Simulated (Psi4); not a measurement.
# SnCl2 (SMILES [Cl][Sn][Cl]): MN15/def2-SVP (core potential, sweep point 2)

What is the vertical ionisation energy of SnCl2 at MN15/def2-SVP (core potential, sweep point 2)? 

Program for the calculation: Psi4 1.11.

### Step 1. The system as given

SnCl2 has 3 atoms, charge 0, and is taken as a singlet. SMILES: `[Cl][Sn][Cl]`. The coordinates come from a PBE0-D4/def2-TZVP relaxation.

Bond lengths: Cl1–Sn2 2.363 Å, Sn2–Cl3 2.363 Å. Angles: Cl1–Sn2–Cl3 98.4°.

### Step 2. A single-point energy at MN15/def2-SVP (core potential, sweep point 2)

File job.py:

```python
import psi4

psi4.set_memory(1600000000)
psi4.set_num_threads(1)
psi4.set_output_file('output.dat', False)

geom = psi4.geometry("""
0 1
Cl     1.154200     1.220700     0.756000
Sn    -0.796900     0.518900    -0.376600
Cl    -0.368200    -1.804500    -0.392600
symmetry c1
""")

options = {'puream': True, 'scf_type': 'pk', 'dft_radial_points': 99, 'dft_spherical_points': 590}
psi4.set_options(options)

e = psi4.energy('mn15/def2-SVP', molecule=geom)
print(f'mn15/def2-SVP energy: {e:.10f} Eh')
```

Launch:

```console
$ python job.py
```

output.dat:

```text
[...]
    !!!  WARNING: ECP capability is in beta. Please check occupations closely.  !!!
[...]
  Running in c1 symmetry.
[...]
  Nuclear repulsion =  210.297974598311555
[...]
  Multiplicity = 1
[...]
  Nalpha       = 28
  Nbeta        = 28
[...]
    Number of basis functions: 62
[...]
   @RKS iter   1: -1133.73502354307948   -1.32413e+00   5.49663e-03 DIIS/ADIIS
[...]
   @RKS iter   8: -1133.79641029382947   -5.42286e-09   1.88281e-07 DIIS
[...]
    Orbital Energies [Eh]
    ---------------------
    Doubly Occupied:
       1A   -100.300758     2A   -100.300701     3A     -9.148289
       4A     -9.148186     5A     -7.170764     6A     -7.170760
       7A     -7.165740     8A     -7.165734     9A     -7.163426
      10A     -7.163417    11A     -4.966561    12A     -3.399936
      13A     -3.394479    14A     -3.391498    15A     -1.108216
      16A     -1.105624    17A     -1.104392    18A     -1.103078
      19A     -1.098917    20A     -0.828990    21A     -0.807656
      22A     -0.523668    23A     -0.396580    24A     -0.371658
      25A     -0.367746    26A     -0.345860    27A     -0.336826
      28A     -0.310320
[...]
  @RKS Final Energy: -1133.79641029382947
   => Energetics <=
    Nuclear Repulsion Energy =            210.2979745983115549
    One-Electron Energy =               -2067.0270892758744594
    Two-Electron Energy =                 765.0353081386029999
    DFT Exchange-Correlation Energy =     -42.1026037548697474
    Empirical Dispersion Energy =           0.0000000000000000
    VV10 Nonlocal Energy =                  0.0000000000000000
    Total Energy =                      -1133.7964102938296946
[...]
 Multipole Moments:
 ------------------------------------------------------------------------------------
     Multipole            Electronic (a.u.)      Nuclear  (a.u.)        Total (a.u.)
 ------------------------------------------------------------------------------------
 L = 1.  Multiply by 2.5417464519 to convert [e a0] to [Debye]
 Dipole X            :        -34.2257258           33.1509764           -1.0747494
 Dipole Y            :         21.2418149          -20.5747249            0.6670900
 Dipole Z            :         -0.0000000           -0.0000000           -0.0000000
 Magnitude           :                                                    1.2649488
[...]
```

Standard output:

```text
mn15/def2-SVP energy: -1133.7964102938 Eh
```

Run time: 7.5 s. Hardware: 1 thread of Intel Xeon Platinum 8488C (Sapphire Rapids), shared host; peak memory 0.78 GiB.

### Step 3. The doublet cation at the same level

File calc.py:

```python
import psi4

psi4.set_memory('1600 MB')
psi4.set_num_threads(1)
psi4.core.set_output_file('cl2sn.out', False)

m = psi4.geometry("""
1 2
Cl     1.154200     1.220700     0.756000
Sn    -0.796900     0.518900    -0.376600
Cl    -0.368200    -1.804500    -0.392600
symmetry c1
""")

options = {'basis': 'def2-SVP', 'reference': 'uks', 'puream': True, 'scf_type': 'pk', 'dft_radial_points': 99, 'dft_spherical_points': 590, 'maxiter': 150}
psi4.set_options(options)

result, w = psi4.energy('MN15', molecule=m, return_wfn=True)
print('E =', round(result, 9))
```

Launch:

```console
$ python calc.py
```

cl2sn.out:

```text
[...]
    !!!  WARNING: ECP capability is in beta. Please check occupations closely.  !!!
[...]
  Running in c1 symmetry.
[...]
  Nuclear repulsion =  210.297974598311555
[...]
  Multiplicity = 2
[...]
  Nalpha       = 28
  Nbeta        = 27
[...]
    Number of basis functions: 62
[...]
   @UKS iter   1: -1133.35477902386765   -9.43883e-01   4.60240e-03 ADIIS/DIIS
[...]
   @UKS iter  11: -1133.42256091118907   -2.62312e-08   4.52644e-07 DIIS
[...]
   @S^2 Observed:                7.586597130E-01
[...]
    Orbital Energies [Eh]
    ---------------------
    Alpha Occupied:
       1A   -100.559771     2A   -100.559707     3A     -9.405490
       4A     -9.405381     5A     -7.433481     6A     -7.433455
       7A     -7.419321     8A     -7.419295     9A     -7.418827
      10A     -7.418794    11A     -5.228725    12A     -3.661839
      13A     -3.655952    14A     -3.655131    15A     -1.369234
      16A     -1.367182    17A     -1.366383    18A     -1.365423
      19A     -1.361776    20A     -1.074884    21A     -1.053916
      22A     -0.769781    23A     -0.642389    24A     -0.608931
      25A     -0.599963    26A     -0.580596    27A     -0.572983
      28A     -0.564179
    Alpha Virtual:
[...]
  @UKS Final Energy: -1133.42256091118907
   => Energetics <=
    Nuclear Repulsion Energy =            210.2979745983115549
    One-Electron Energy =               -2052.9378712683374033
    Two-Electron Energy =                 751.1121210019998671
    DFT Exchange-Correlation Energy =     -41.8947852431630565
    Empirical Dispersion Energy =           0.0000000000000000
    VV10 Nonlocal Energy =                  0.0000000000000000
    Total Energy =                      -1133.4225609111890662
[...]
 Multipole Moments:
 ------------------------------------------------------------------------------------
     Multipole            Electronic (a.u.)      Nuclear  (a.u.)        Total (a.u.)
 ------------------------------------------------------------------------------------
 L = 1.  Multiply by 2.5417464519 to convert [e a0] to [Debye]
 Dipole X            :        -34.0501656           33.1509764           -0.8991893
 Dipole Y            :         21.1326445          -20.5747249            0.5579196
 Dipole Z            :          0.0000002           -0.0000000            0.0000002
 Magnitude           :                                                    1.0582134
[...]
```

The script printed:

```text
E = -1133.422560911
```

It took 11 s on 1 thread of Intel Xeon Platinum 8488C (Sapphire Rapids), shared host; peak memory 0.78 GiB.

### Step 4. Results

Level: MN15/def2-SVP (core potential, sweep point 2).

| quantity | value |
| --- | --- |
| singlet SnCl2: total energy | -1133.79641 Eh |
| singlet SnCl2: dipole moment | 3.22 D |
| singlet SnCl2: HOMO energy | -8.44 eV |
| singlet SnCl2: LUMO energy | -2.60 eV |
| singlet SnCl2: HOMO–LUMO gap | 5.85 eV |
| doublet cation: total energy | -1133.42256 Eh |
| doublet cation: HOMO energy (highest over α and β) | -15.28 eV |
| doublet cation: LUMO energy (lowest over α and β) | -11.91 eV |
| doublet cation: ⟨S²⟩ | 0.759 |
| vertical ionisation energy (to the doublet cation) | 10.173 eV |

In words: Removing an electron at fixed nuclei costs 10.17 eV (982 kJ/mol). −ε(HOMO) before ionisation, 8.44 eV, is 1.73 eV below this ionisation energy.
